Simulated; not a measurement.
# RaS (zincblende): from the first guess to the electronic structure

Task: find the zero-pressure cell of RaS (zincblende) and describe its electrons. The start comes from a prototype table, not from a measured structure.

Computed with an electronic-structure code (DFT r²SCAN, scalar-relativistic, plane waves, PAW (the target; the first runs use scalar-relativistic PBE), unless a step's input says otherwise).

1 further run of the same task is left out (it didn't finish).

**1. Starting point**

It takes space group F-43m (No. 216, cubic). Conventional cell: a = 7.731 Å, b = 7.731 Å, c = 7.731 Å, α = 90.00°, β = 90.00°, γ = 90.00°. Ra (site symmetry -43m) has 4 S at 3.35 Å as nearest neighbours. S (site symmetry -43m) is surrounded by 4 Ra at 3.35 Å.

As a file:

```cif
data_structure
_symmetry_space_group_name_H-M 'F-43m'
_symmetry_Int_Tables_number 216
_cell_length_a 7.7310
_cell_length_b 7.7310
_cell_length_c 7.7310
_cell_angle_alpha 90.000
_cell_angle_beta 90.000
_cell_angle_gamma 90.000
_cell_volume 462.08
loop_
_atom_site_label
_atom_site_type_symbol
_atom_site_symmetry_multiplicity
_atom_site_Wyckoff_symbol
_atom_site_fract_x
_atom_site_fract_y
_atom_site_fract_z
_atom_site_occupancy
Ra1 Ra 4 a 0.00000 0.00000 0.00000 1
S1 S 4 d 0.25000 0.25000 0.75000 1
```

**2. At the starting volume (PBE, 4×4×4 mesh)**

File input.yaml:

```yaml
crystal:
  lattice:
    - [0.0, 3.8655186974, 3.8655186974]
    - [3.8655186974, 0.0, 3.8655186974]
    - [3.8655186974, 3.8655186974, 0.0]
  atoms:
    - { symbol: Ra, position: [0.0, 0.0, 0.0] }
    - { symbol: S, position: [0.25, 0.25, 0.25] }
basis:
  ecutwfc: 600
  ecutrho_ratio: 5
kpoints:
  mp_grid: { grid: [4, 4, 4] }
hamiltonian:
  xc: pbe
scf:
  occupations: { method: gaussian, width: 0.05 }
output:
  forces: true
  stress: true
  eigenvalues: true
```

Started as:

```bash
> dft run input.yaml --threads 2 --pin off --max-ram 3072MiB --backend cpu --events-out ev --progress --plain --runs-dir out
```

The log of the run:

```text
Warning: RAYON_NUM_THREADS=2 ignored (pool sized by the plan → 2); use --threads N
Engine: dft, aarch64-unknown-linux-gnu
Pseudopotentials: kind: paw
Pseudopotential: Ra, paw, valence charge 20, recommended cutoff 540 eV (normal), Ra.paw
Pseudopotential: S, paw, valence charge 6, recommended cutoff 420 eV (normal), S.paw
Functional definition: PBE
  parameter kappa = 0.804
  parameter beta = 0.06672455060314922
  exchange = pbe_x(kappa = kappa, mu = beta*pi^2/3)
  correlation = pbe_c(beta = beta)
Crystal: 2 atoms, lattice volume = 115.519 Å³
Basis set: ecut = 600 eV, 3839 PW (Γ), exchange–correlation on 100×100×100 points (8 copies of the dense FFT grid, shifted against one another)
Bands: 17, of which v1, the nominal top of the filled ones, is band 13 counted from 1 (12 counted from 0)
Symmetry: 24 space group operations
Space group: F-43m (ITA 216), of the structure as read, at distance tolerance 4.9e-5 Å
k-points: 8 of 64 (time reversal used)
Non-local potential: Ra, projectors of the file, l = 0: 3, l = 1: 3, l = 2: 3, l = 3: 3
Non-local potential: S, projectors of the file, l = 0: 2, l = 1: 2, l = 2: 2
PAW form: soft (Blöchl's): semilocal exchange-correlation on the pseudo side does not see the compensation charge
PAW one-centre angular grid: Ra, 590 points (default); XC on 64 Gauss nodes
PAW one-centre angular grid: S, 110 points (default); XC on 64 Gauss nodes
Initial density: superposition of atomic densities (chi_scale 0.1, normalization cell, long waves kept (reshape's long-wave potential 0.00 eV rms))
Initial wavefunctions: pseudopotential atomic-orbital guess
Functional: x = pbe(κ = 0.804, μ = 0.2195149727645171), c = pbe(β = 0.06672455060314922)
SCF iter   1: F=—  HF=-16263.774928 eV  |F-HF|=—  |Δ(HF+E_count)|=         —  Δρ=1.95e-2  dr2=9.94e-1  ethr=3.10e-3  ⟨swp⟩=8.0  Hψ=898  notcnv=0
preconditioner: auto → none  [insulator: Δε(μ)=1.905 eV  Ē_g=10.850 eV  σ=0.050 eV  W_gap=1.00  n_scr=14 (ndim 8)  ℏωp=12.9 eV  f_vac=0.037  D(μ)=0.00/eV (n_scr^D=0)  ε∞_Penn≈2.4]
SCF iter   2: F=—  HF=-16263.482749 eV  |F-HF|=—  |Δ(HF+E_count)|=   2.92e-1  Δρ=8.41e-3  dr2=1.26e-1  ethr=3.10e-3  ⟨swp⟩=3.0  Hψ=318  notcnv=0
SCF iter   3: F=—  HF=-16263.490940 eV  |F-HF|=—  |Δ(HF+E_count)|=   8.19e-3  Δρ=1.96e-3  dr2=5.62e-3  ethr=4.83e-4  ⟨swp⟩=3.1  Hψ=220  notcnv=0
SCF iter   4: F=—  HF=-16263.494849 eV  |F-HF|=—  |Δ(HF+E_count)|=   3.91e-3  Δρ=4.30e-4  dr2=2.10e-4  ethr=2.16e-5  ⟨swp⟩=2.5  Hψ=227  notcnv=0
SCF iter   5: F=—  HF=-16263.495061 eV  |F-HF|=—  |Δ(HF+E_count)|=   2.12e-4  Δρ=2.39e-4  dr2=1.57e-4  ethr=8.09e-7  ⟨swp⟩=2.0  Hψ=183  notcnv=0
SCF iter   6: F=—  HF=-16263.495028 eV  |F-HF|=—  |Δ(HF+E_count)|=   3.29e-5  Δρ=3.99e-5  dr2=1.63e-6  ethr=6.03e-7  ⟨swp⟩=2.0  Hψ=168  notcnv=0
SCF iter   7: F=—  HF=-16263.495088 eV  |F-HF|=—  |Δ(HF+E_count)|=   6.03e-5  Δρ=1.07e-5  dr2=1.50e-7  ethr=6.27e-9  ⟨swp⟩=2.1  Hψ=199  notcnv=0
SCF iter   8: F=-16263.495088 eV  HF=-16263.495088 eV  |F-HF|=6.96e-9  |Δ(HF+E_count)|=   1.49e-7  Δρ=2.28e-6  dr2=4.10e-9  ethr=3.85e-10  ⟨swp⟩=7.5  Hψ=777  notcnv=0
SCF 1 converged in 8 iterations: F = -16263.495088 eV  dr2 = 4.10e-9
SCF converged after 8 iterations
Free energy (F): -16263.495088 eV
Harris-Foulkes:  -16263.495088 eV  (|F-HF|=6.96e-9)
Internal energy: -16263.495088 eV  (E = F + TS)
E sigma→0 (E₀):  -16263.495088 eV
Fermi energy:    3.779229 eV
--- Per-component energies (eV) ---
  E_band       = -696.412524
  E_kinetic    = 428.068611
  E_local      = -3951.359987  (includes V_loc(G=0)·N_el)
  E_nonlocal   = 513.004099
  E_hartree    = 1510.682941
  E_xc         = -694.501157
  E_vxc        = -280.735916  (∫ρ·V_xc dr)
  E_paw        = -12028.505128  (= ΣΔE_a)
  E_vpaw       = -426.756007  (= ΣTr[D̂ρ^β])
  E_aug_tail   = 0.000230  (compensation charges beyond the density's cutoff)
  E_ewald      = -2040.884698
  E_smearing   = -0.000000  (= −TS)
  E_closure    = -0.000000  (closes the sum)
  Σ components = -16263.495088   (vs F -16263.495088, Δ=0.00e0)
--- Forces (eV/Å), atoms counted from 1 ---
  atom   1  Ra     0.00000000    -0.00000000    -0.00000000
  atom   2  S     -0.00000000     0.00000000     0.00000000
  max |Σ_I F_I| component: 9.25e-18 eV/Å
--- Stress (GPa, compression-positive) ---
       -3.309017       0.000000      -0.000000
        0.000000      -3.309017       0.000000
       -0.000000       0.000000      -3.309017
  P = ⅓ Tr σ = -3.3090 GPa (-33.090 kbar)
--- Band table (eV; the first three rows and the last of 8) ---
  k-point 0: bands = ["-60.0034", "-60.0034", "-59.9989", "-59.9989", "-59.9989", "-25.9293", "-7.5967", "-7.5967", "-7.5967", "-6.8983", "2.4075", "2.4075", "2.4075", "4.7346", "7.8195", "7.8195", "8.9628"]
  k-point 1: bands = ["-60.0034", "-60.0034", "-59.9989", "-59.9989", "-59.9989", "-25.9281", "-7.8801", "-7.6081", "-7.6081", "-6.6000", "2.2517", "2.4939", "2.4939", "5.7339", "7.5631", "7.5631", "8.4174"]
  k-point 2: bands = ["-60.0034", "-60.0034", "-59.9989", "-59.9989", "-59.9989", "-25.9268", "-8.0649", "-7.6193", "-7.6193", "-6.4044", "2.2759", "2.5740", "2.5740", "6.7003", "7.3268", "7.7932", "7.7932"]
  k-point 7: bands = ["-60.0034", "-60.0034", "-59.9989", "-59.9989", "-59.9989", "-25.9260", "-8.1155", "-7.6807", "-7.6532", "-6.2611", "2.2374", "2.5176", "2.8215", "6.2108", "6.9592", "8.4266", "8.7110"]
```

Wall time 1.6 s (2 threads of Arm Neoverse V2, shared host); peak memory 0.51 GiB.

This gives: volume 57.759 Å³/atom, pressure -3.31 GPa, gap on the mesh 1.91 eV.

**3. Volume 56.485 Å³/atom (PBE, 4×4×4 mesh)**

Changes to input.yaml since step 2:

```diff
@@ -2,5 +2,5 @@
   lattice:
-    - [0.0, 3.8655186974, 3.8655186974]
-    - [3.8655186974, 0.0, 3.8655186974]
-    - [3.8655186974, 3.8655186974, 0.0]
+    - [0.0, 3.8368824842, 3.8368824842]
+    - [3.8368824842, 0.0, 3.8368824842]
+    - [3.8368824842, 3.8368824842, 0.0]
   atoms:
```

Started as:

```bash
> dft run input.yaml --threads 2 --pin off --max-ram 3072MiB --backend cpu --events-out ev --progress --plain --runs-dir out
```

The log of the run (excerpt; [...] marks lines left out):

```text
Warning: RAYON_NUM_THREADS=2 ignored (pool sized by the plan → 2); use --threads N
[...]
Pseudopotentials: kind: paw
Pseudopotential: Ra, paw, valence charge 20, recommended cutoff 540 eV (normal), Ra.paw
Pseudopotential: S, paw, valence charge 6, recommended cutoff 420 eV (normal), S.paw
Functional definition: PBE
[...]
Crystal: 2 atoms, lattice volume = 112.971 Å³
[...]
  atom   2  S     -0.00000000     0.00000000    -0.00000000
[...]
--- Stress (GPa, compression-positive) ---
       -3.073400      -0.000000      -0.000000
       -0.000000      -3.073400       0.000000
       -0.000000       0.000000      -3.073400
  P = ⅓ Tr σ = -3.0734 GPa (-30.734 kbar)
--- Band table (eV; the first three rows and the last of 8) ---
  k-point 0: bands = ["-59.7725", "-59.7725", "-59.7680", "-59.7680", "-59.7680", "-25.7048", "-7.3799", "-7.3799", "-7.3799", "-6.7776", "2.5265", "2.5265", "2.5265", "4.9123", "8.0107", "8.0107", "9.1796"]
[...]
```

Run time: 1.7 s. Hardware: 2 threads of Arm Neoverse V2, shared host; peak memory 0.51 GiB.

In short: volume 56.485 Å³/atom, pressure -3.07 GPa, mesh gap 1.95 eV.

**4. Next volume: 53.661 Å³/atom (PBE, 4×4×4 mesh)**

Changes to input.yaml since step 3:

```diff
@@ -2,5 +2,5 @@
   lattice:
-    - [0.0, 3.8368824842, 3.8368824842]
-    - [3.8368824842, 0.0, 3.8368824842]
-    - [3.8368824842, 3.8368824842, 0.0]
+    - [0.0, 3.771838012, 3.771838012]
+    - [3.771838012, 0.0, 3.771838012]
+    - [3.771838012, 3.771838012, 0.0]
   atoms:
```

Started as:

```bash
> dft run input.yaml --threads 2 --pin off --max-ram 3072MiB --backend cpu --events-out ev --progress --plain --runs-dir out
```

The log of the run:

```text
Warning: RAYON_NUM_THREADS=2 ignored (pool sized by the plan → 2); use --threads N
Engine: dft, aarch64-unknown-linux-gnu
Pseudopotentials: kind: paw
Pseudopotential: Ra, paw, valence charge 20, recommended cutoff 540 eV (normal), Ra.paw
Pseudopotential: S, paw, valence charge 6, recommended cutoff 420 eV (normal), S.paw
Functional definition: PBE
  parameter kappa = 0.804
  parameter beta = 0.06672455060314922
  exchange = pbe_x(kappa = kappa, mu = beta*pi^2/3)
  correlation = pbe_c(beta = beta)
Crystal: 2 atoms, lattice volume = 107.322 Å³
Basis set: ecut = 600 eV, 3647 PW (Γ), exchange–correlation on 96×96×96 points (8 copies of the dense FFT grid, shifted against one another)
Bands: 17, of which v1, the nominal top of the filled ones, is band 13 counted from 1 (12 counted from 0)
Symmetry: 24 space group operations
Space group: F-43m (ITA 216), of the structure as read, at distance tolerance 4.8e-5 Å
k-points: 8 of 64 (time reversal used)
Non-local potential: Ra, projectors of the file, l = 0: 3, l = 1: 3, l = 2: 3, l = 3: 3
Non-local potential: S, projectors of the file, l = 0: 2, l = 1: 2, l = 2: 2
PAW form: soft (Blöchl's): semilocal exchange-correlation on the pseudo side does not see the compensation charge
PAW one-centre angular grid: Ra, 590 points (default); XC on 64 Gauss nodes
PAW one-centre angular grid: S, 110 points (default); XC on 64 Gauss nodes
Initial density: superposition of atomic densities (chi_scale 0.1, normalization cell, long waves kept (reshape's long-wave potential 0.00 eV rms))
Initial wavefunctions: pseudopotential atomic-orbital guess
Functional: x = pbe(κ = 0.804, μ = 0.2195149727645171), c = pbe(β = 0.06672455060314922)
SCF iter   1: F=—  HF=-16263.944333 eV  |F-HF|=—  |Δ(HF+E_count)|=         —  Δρ=2.04e-2  dr2=1.03e0  ethr=3.10e-3  ⟨swp⟩=7.8  Hψ=901  notcnv=0
preconditioner: auto → none  [insulator: Δε(μ)=2.023 eV  Ē_g=10.967 eV  σ=0.050 eV  W_gap=1.00  n_scr=14 (ndim 8)  ℏωp=13.4 eV  f_vac=0.025  D(μ)=0.00/eV (n_scr^D=0)  ε∞_Penn≈2.5]
SCF iter   2: F=—  HF=-16263.630290 eV  |F-HF|=—  |Δ(HF+E_count)|=   3.14e-1  Δρ=8.65e-3  dr2=1.26e-1  ethr=3.10e-3  ⟨swp⟩=3.0  Hψ=313  notcnv=0
SCF iter   3: F=—  HF=-16263.638685 eV  |F-HF|=—  |Δ(HF+E_count)|=   8.39e-3  Δρ=1.98e-3  dr2=5.43e-3  ethr=4.83e-4  ⟨swp⟩=3.2  Hψ=227  notcnv=0
SCF iter   4: F=—  HF=-16263.643026 eV  |F-HF|=—  |Δ(HF+E_count)|=   4.34e-3  Δρ=4.27e-4  dr2=2.02e-4  ethr=2.09e-5  ⟨swp⟩=2.2  Hψ=201  notcnv=0
SCF iter   5: F=—  HF=-16263.643207 eV  |F-HF|=—  |Δ(HF+E_count)|=   1.81e-4  Δρ=2.59e-4  dr2=1.70e-4  ethr=7.77e-7  ⟨swp⟩=2.0  Hψ=189  notcnv=0
SCF iter   6: F=—  HF=-16263.643167 eV  |F-HF|=—  |Δ(HF+E_count)|=   4.05e-5  Δρ=3.50e-5  dr2=9.56e-7  ethr=6.53e-7  ⟨swp⟩=2.0  Hψ=168  notcnv=0
SCF iter   7: F=—  HF=-16263.643217 eV  |F-HF|=—  |Δ(HF+E_count)|=   5.07e-5  Δρ=7.75e-6  dr2=1.01e-7  ethr=3.85e-10  ⟨swp⟩=9.9  Hψ=916  notcnv=0
SCF iter   8: F=-16263.643217 eV  HF=-16263.643217 eV  |F-HF|=7.78e-9  |Δ(HF+E_count)|=   5.77e-8  Δρ=2.05e-6  dr2=5.57e-9  ethr=3.85e-10  ⟨swp⟩=5.5  Hψ=577  notcnv=0
SCF 1 converged in 8 iterations: F = -16263.643217 eV  dr2 = 5.57e-9
SCF converged after 8 iterations
Free energy (F): -16263.643217 eV
Harris-Foulkes:  -16263.643217 eV  (|F-HF|=7.78e-9)
Internal energy: -16263.643217 eV  (E = F + TS)
E sigma→0 (E₀):  -16263.643217 eV
Fermi energy:    4.327213 eV
--- Per-component energies (eV) ---
  E_band       = -679.363152
  E_kinetic    = 429.465246
  E_local      = -3868.454346  (includes V_loc(G=0)·N_el)
  E_nonlocal   = 513.203341
  E_hartree    = 1477.408907
  E_xc         = -695.126150
  E_vxc        = -281.580441  (∫ρ·V_xc dr)
  E_paw        = -12028.566538  (= ΣΔE_a)
  E_vpaw       = -426.813378  (= ΣTr[D̂ρ^β])
  E_aug_tail   = 0.000227  (compensation charges beyond the density's cutoff)
  E_ewald      = -2091.573905
  E_smearing   = -0.000000  (= −TS)
  E_closure    = -0.000000  (closes the sum)
  Σ components = -16263.643217   (vs F -16263.643217, Δ=0.00e0)
--- Forces (eV/Å), atoms counted from 1 ---
  atom   1  Ra     0.00000000    -0.00000000    -0.00000000
  atom   2  S     -0.00000000     0.00000000    -0.00000000
  max |Σ_I F_I| component: 1.02e-16 eV/Å
--- Stress (GPa, compression-positive) ---
       -2.412648       0.000000      -0.000000
       -0.000000      -2.412648       0.000000
       -0.000000       0.000000      -2.412648
  P = ⅓ Tr σ = -2.4126 GPa (-24.126 kbar)
--- Band table (eV; the first three rows and the last of 8) ---
  k-point 0: bands = ["-59.2284", "-59.2284", "-59.2238", "-59.2238", "-59.2238", "-25.1768", "-6.8707", "-6.8707", "-6.8707", "-6.4888", "2.8114", "2.8114", "2.8114", "5.3346", "8.4609", "8.4609", "9.6866"]
  k-point 1: bands = ["-59.2284", "-59.2284", "-59.2238", "-59.2238", "-59.2238", "-25.1748", "-7.3198", "-6.8864", "-6.8864", "-6.0250", "2.6707", "2.9144", "2.9144", "6.3852", "8.1747", "8.1747", "9.1554"]
  k-point 2: bands = ["-59.2284", "-59.2284", "-59.2238", "-59.2238", "-59.2238", "-25.1729", "-7.5559", "-6.9019", "-6.9019", "-5.7806", "2.7338", "3.0097", "3.0097", "7.3400", "7.9887", "8.4455", "8.4455"]
  k-point 7: bands = ["-59.2284", "-59.2284", "-59.2238", "-59.2238", "-59.2238", "-25.1716", "-7.6232", "-6.9859", "-6.9491", "-5.5876", "2.6584", "2.9707", "3.3175", "6.7610", "7.5365", "9.1443", "9.4420"]
```

It took 1.6 s on 2 threads of Arm Neoverse V2, shared host; peak memory 0.49 GiB.

Result: volume 53.661 Å³/atom, pressure -2.41 GPa, mesh gap 2.02 eV.

**5. Volume 50.978 Å³/atom (PBE, 4×4×4 mesh)**

Changes to input.yaml since step 4:

```diff
@@ -2,5 +2,5 @@
   lattice:
-    - [0.0, 3.771838012, 3.771838012]
-    - [3.771838012, 0.0, 3.771838012]
-    - [3.771838012, 3.771838012, 0.0]
+    - [0.0, 3.7078962015, 3.7078962015]
+    - [3.7078962015, 0.0, 3.7078962015]
+    - [3.7078962015, 3.7078962015, 0.0]
   atoms:
```

Started as:

```bash
> dft run input.yaml --threads 2 --pin off --max-ram 3072MiB --backend cpu --events-out ev --progress --plain --runs-dir out
```

The log of the run:

```text
Warning: RAYON_NUM_THREADS=2 ignored (pool sized by the plan → 2); use --threads N
Engine: dft, aarch64-unknown-linux-gnu
Pseudopotentials: kind: paw
Pseudopotential: Ra, paw, valence charge 20, recommended cutoff 540 eV (normal), Ra.paw
Pseudopotential: S, paw, valence charge 6, recommended cutoff 420 eV (normal), S.paw
Functional definition: PBE
  parameter kappa = 0.804
  parameter beta = 0.06672455060314922
  exchange = pbe_x(kappa = kappa, mu = beta*pi^2/3)
  correlation = pbe_c(beta = beta)
Crystal: 2 atoms, lattice volume = 101.956 Å³
Basis set: ecut = 600 eV, 3479 PW (Γ), exchange–correlation on 96×96×96 points (8 copies of the dense FFT grid, shifted against one another)
Bands: 17, of which v1, the nominal top of the filled ones, is band 13 counted from 1 (12 counted from 0)
Symmetry: 24 space group operations
Space group: F-43m (ITA 216), of the structure as read, at distance tolerance 4.7e-5 Å
k-points: 8 of 64 (time reversal used)
Non-local potential: Ra, projectors of the file, l = 0: 3, l = 1: 3, l = 2: 3, l = 3: 3
Non-local potential: S, projectors of the file, l = 0: 2, l = 1: 2, l = 2: 2
PAW form: soft (Blöchl's): semilocal exchange-correlation on the pseudo side does not see the compensation charge
PAW one-centre angular grid: Ra, 590 points (default); XC on 64 Gauss nodes
PAW one-centre angular grid: S, 110 points (default); XC on 64 Gauss nodes
Initial density: superposition of atomic densities (chi_scale 0.1, normalization cell, long waves kept (reshape's long-wave potential 0.00 eV rms))
Initial wavefunctions: pseudopotential atomic-orbital guess
Functional: x = pbe(κ = 0.804, μ = 0.2195149727645171), c = pbe(β = 0.06672455060314922)
SCF iter   1: F=—  HF=-16264.025522 eV  |F-HF|=—  |Δ(HF+E_count)|=         —  Δρ=2.10e-2  dr2=1.05e0  ethr=3.10e-3  ⟨swp⟩=7.9  Hψ=908  notcnv=0
preconditioner: auto → none  [insulator: Δε(μ)=2.103 eV  Ē_g=11.049 eV  σ=0.050 eV  W_gap=1.00  n_scr=14 (ndim 8)  ℏωp=13.8 eV  f_vac=0.017  D(μ)=0.00/eV (n_scr^D=0)  ε∞_Penn≈2.6]
SCF iter   2: F=—  HF=-16263.697574 eV  |F-HF|=—  |Δ(HF+E_count)|=   3.28e-1  Δρ=8.88e-3  dr2=1.25e-1  ethr=3.10e-3  ⟨swp⟩=3.0  Hψ=312  notcnv=0
SCF iter   3: F=—  HF=-16263.705759 eV  |F-HF|=—  |Δ(HF+E_count)|=   8.18e-3  Δρ=2.08e-3  dr2=5.65e-3  ethr=4.81e-4  ⟨swp⟩=3.4  Hψ=232  notcnv=0
SCF iter   4: F=—  HF=-16263.710325 eV  |F-HF|=—  |Δ(HF+E_count)|=   4.57e-3  Δρ=4.92e-4  dr2=2.86e-4  ethr=2.17e-5  ⟨swp⟩=2.2  Hψ=199  notcnv=0
SCF iter   5: F=—  HF=-16263.710467 eV  |F-HF|=—  |Δ(HF+E_count)|=   1.42e-4  Δρ=2.67e-4  dr2=1.70e-4  ethr=1.10e-6  ⟨swp⟩=2.0  Hψ=189  notcnv=0
SCF iter   6: F=—  HF=-16263.710445 eV  |F-HF|=—  |Δ(HF+E_count)|=   2.14e-5  Δρ=7.31e-5  dr2=1.14e-5  ethr=6.55e-7  ⟨swp⟩=2.0  Hψ=162  notcnv=0
SCF iter   7: F=—  HF=-16263.710487 eV  |F-HF|=—  |Δ(HF+E_count)|=   4.16e-5  Δρ=1.01e-5  dr2=2.60e-7  ethr=4.38e-8  ⟨swp⟩=2.0  Hψ=168  notcnv=0
SCF iter   8: F=-16263.710487 eV  HF=-16263.710487 eV  |F-HF|=1.58e-9  |Δ(HF+E_count)|=   1.07e-7  Δρ=1.12e-6  dr2=2.31e-9  ethr=3.85e-10  ⟨swp⟩=8.2  Hψ=797  notcnv=0
SCF 1 converged in 8 iterations: F = -16263.710487 eV  dr2 = 2.31e-9
SCF converged after 8 iterations
Free energy (F): -16263.710487 eV
Harris-Foulkes:  -16263.710487 eV  (|F-HF|=1.58e-9)
Internal energy: -16263.710487 eV  (E = F + TS)
E sigma→0 (E₀):  -16263.710487 eV
Fermi energy:    4.736546 eV
--- Per-component energies (eV) ---
  E_band       = -666.920572
  E_kinetic    = 430.541703
  E_local      = -3809.780518  (includes V_loc(G=0)·N_el)
  E_nonlocal   = 513.366842
  E_hartree    = 1454.010885
  E_xc         = -695.592358
  E_vxc        = -282.210073  (∫ρ·V_xc dr)
  E_paw        = -12028.614660  (= ΣΔE_a)
  E_vpaw       = -426.858650  (= ΣTr[D̂ρ^β])
  E_aug_tail   = 0.000230  (compensation charges beyond the density's cutoff)
  E_ewald      = -2127.642612
  E_smearing   = -0.000000  (= −TS)
  E_closure    = 0.000000  (closes the sum)
  Σ components = -16263.710487   (vs F -16263.710487, Δ=0.00e0)
--- Forces (eV/Å), atoms counted from 1 ---
  atom   1  Ra     0.00000000    -0.00000000    -0.00000000
  atom   2  S     -0.00000000     0.00000000    -0.00000000
  max |Σ_I F_I| component: 8.33e-17 eV/Å
--- Stress (GPa, compression-positive) ---
       -1.562710       0.000000      -0.000000
        0.000000      -1.562710       0.000000
       -0.000000       0.000000      -1.562710
  P = ⅓ Tr σ = -1.5627 GPa (-15.627 kbar)
--- Band table (eV; the first three rows and the last of 8) ---
  k-point 0: bands = ["-58.6654", "-58.6654", "-58.6608", "-58.6608", "-58.6608", "-24.6323", "-6.3462", "-6.3462", "-6.3462", "-6.1837", "3.1130", "3.1130", "3.1130", "5.7772", "8.9265", "8.9265", "10.2057"]
  k-point 1: bands = ["-58.6654", "-58.6654", "-58.6608", "-58.6608", "-58.6608", "-24.6297", "-6.9448", "-6.3658", "-6.3658", "-5.5716", "2.9863", "3.2294", "3.2294", "6.8638", "8.6184", "8.6184", "9.6870"]
  k-point 2: bands = ["-58.6654", "-58.6654", "-58.6608", "-58.6608", "-58.6608", "-24.6270", "-7.2130", "-6.3850", "-6.3850", "-5.2987", "3.0837", "3.3367", "3.3367", "7.8047", "8.4717", "8.9213", "8.9213"]
  k-point 7: bands = ["-58.6654", "-58.6654", "-58.6608", "-58.6608", "-58.6608", "-24.6252", "-7.2909", "-6.4889", "-6.4442", "-5.0659", "2.9745", "3.3140", "3.6937", "7.1669", "7.9587", "9.6666", "9.9648"]
```

Run time: 1.5 s. Hardware: 2 threads of Arm Neoverse V2, shared host; peak memory 0.48 GiB.

This gives: volume 50.978 Å³/atom, pressure -1.56 GPa, gap on the mesh 2.08 eV.

**6. Stepping to 48.429 Å³/atom (PBE, 4×4×4 mesh)**

Changes to input.yaml since step 5:

```diff
@@ -2,5 +2,5 @@
   lattice:
-    - [0.0, 3.7078962015, 3.7078962015]
-    - [3.7078962015, 0.0, 3.7078962015]
-    - [3.7078962015, 3.7078962015, 0.0]
+    - [0.0, 3.6450383599, 3.6450383599]
+    - [3.6450383599, 0.0, 3.6450383599]
+    - [3.6450383599, 3.6450383599, 0.0]
   atoms:
```

Started as:

```bash
> dft run input.yaml --threads 2 --pin off --max-ram 3072MiB --backend cpu --events-out ev --progress --plain --runs-dir out
```

The log of the run (excerpt; [...] marks lines left out):

```text
Warning: RAYON_NUM_THREADS=2 ignored (pool sized by the plan → 2); use --threads N
[...]
Pseudopotentials: kind: paw
Pseudopotential: Ra, paw, valence charge 20, recommended cutoff 540 eV (normal), Ra.paw
Pseudopotential: S, paw, valence charge 6, recommended cutoff 420 eV (normal), S.paw
Functional definition: PBE
[...]
Crystal: 2 atoms, lattice volume = 96.858 Å³
[...]
  atom   2  S     -0.00000000     0.00000000    -0.00000000
[...]
--- Stress (GPa, compression-positive) ---
       -0.491304       0.000000      -0.000000
        0.000000      -0.491304       0.000000
       -0.000000       0.000000      -0.491304
  P = ⅓ Tr σ = -0.4913 GPa (-4.913 kbar)
--- Band table (eV; the first three rows and the last of 8) ---
  k-point 0: bands = ["-58.0831", "-58.0831", "-58.0784", "-58.0784", "-58.0784", "-24.0713", "-5.8611", "-5.8063", "-5.8063", "-5.8063", "3.4320", "3.4320", "3.4320", "6.2403", "9.4080", "9.4080", "10.7376"]
[...]
```

Run time: 1.4 s. Hardware: 2 threads of Arm Neoverse V2, shared host; peak memory 0.47 GiB.

Result: volume 48.429 Å³/atom, pressure -0.49 GPa, mesh gap 2.14 eV.

(Continued in part 2 of 2.)
